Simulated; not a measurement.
**PbSe2: a trial structure relaxed**

The task: take a trial cell of PbSe2 to zero force and stress.

Program: an electronic-structure code. Level of theory: DFT PBE, scalar-relativistic, plane waves, PAW. These are calculated values, not measurements.

## Step 1: The system as given

The structure is tetragonal, space group P4/mmm (No. 123). The conventional cell has a = 4.327 Å, b = 4.327 Å, c = 6.120 Å, α = 90.00°, β = 90.00°, γ = 90.00°. Pb (site symmetry 4/mmm) has 6 Se at 3.06 Å as nearest neighbours. Around Se (site symmetry 4/mmm) lie 2 Pb at 3.06 Å. Se (site symmetry 4/mmm) is surrounded by 4 Pb at 3.06 Å.

As a file:

```
Pb Se
1.0
     4.32749    0.00000    0.00000
     0.00000    4.32749    0.00000
     0.00000    0.00000    6.12000
Pb Se
1 2
Direct
  0.00000 0.00000 0.00000
  0.00000 0.00000 0.50000
  0.50000 0.50000 0.00000
```

A structure generator made this guess: ordered vacancies on the cation sites of rock salt (P4/mmm, No. 123). The dimensions are guesses.

## Step 2: A first look at the guess

input.yaml reads:

```yaml
crystal:
  lattice:
    - [4.3274935, 0.0, 0.0]
    - [0.0, 4.3274935, 0.0]
    - [0.0, 0.0, 6.12]
  atoms:
    - { symbol: Pb, position: [0.0, 0.0, 0.0] }
    - { symbol: Se, position: [0.0, 0.0, 0.5] }
    - { symbol: Se, position: [0.5, 0.5, 0.0] }
basis:
  ecutwfc: 420
kpoints:
  mp_grid: { grid: [4, 4, 4] }
hamiltonian:
  xc: pbe
scf:
  occupations: { method: gaussian, width: 0.1 }
  lower_state_search: "off"
output:
  forces: true
  stress: true
  eigenvalues: true
```

Run with:

```bash
dft run input.yaml --threads 1 --pin off --max-ram 2048MiB --backend cpu --events-out ev --progress --plain --runs-dir out
```

The program printed, cut to the lines that bear on the results:

```text
[...]
SCF converged after 8 iterations
Free energy (F): -22843.652862 eV
[...]
E sigma→0 (E₀):  -22843.634582 eV
Entropy (-TS):   -0.036561 eV (-12.187 meV/atom)
Fermi energy:    3.872881 eV
[...]
--- Forces (eV/Å), atoms counted from 1 ---
  atom   1  Pb    -0.00000000     0.00000000     0.00000000
  atom   2  Se    -0.00000000    -0.00000000     0.00000000
  atom   3  Se     0.00000000    -0.00000000     0.00000000
[...]
--- Stress (GPa, compression-positive) ---
       -3.605113       0.000000       0.000000
        0.000000      -3.605113       0.000000
        0.000000       0.000000      -4.477161
  P = ⅓ Tr σ = -3.8958 GPa (-38.958 kbar)
--- Band table (eV; the first three rows and the last of 18) ---
[...]
```

Wall time 3.8 s (1 thread of Arm Neoverse V1, shared host); peak memory 0.37 GiB.

From the probe: pressure -3.9 GPa, largest force 0.00 eV/Å, gap on this mesh none (metal). The relaxation goes to the converged mesh at once.

[end of part 1 of 3]
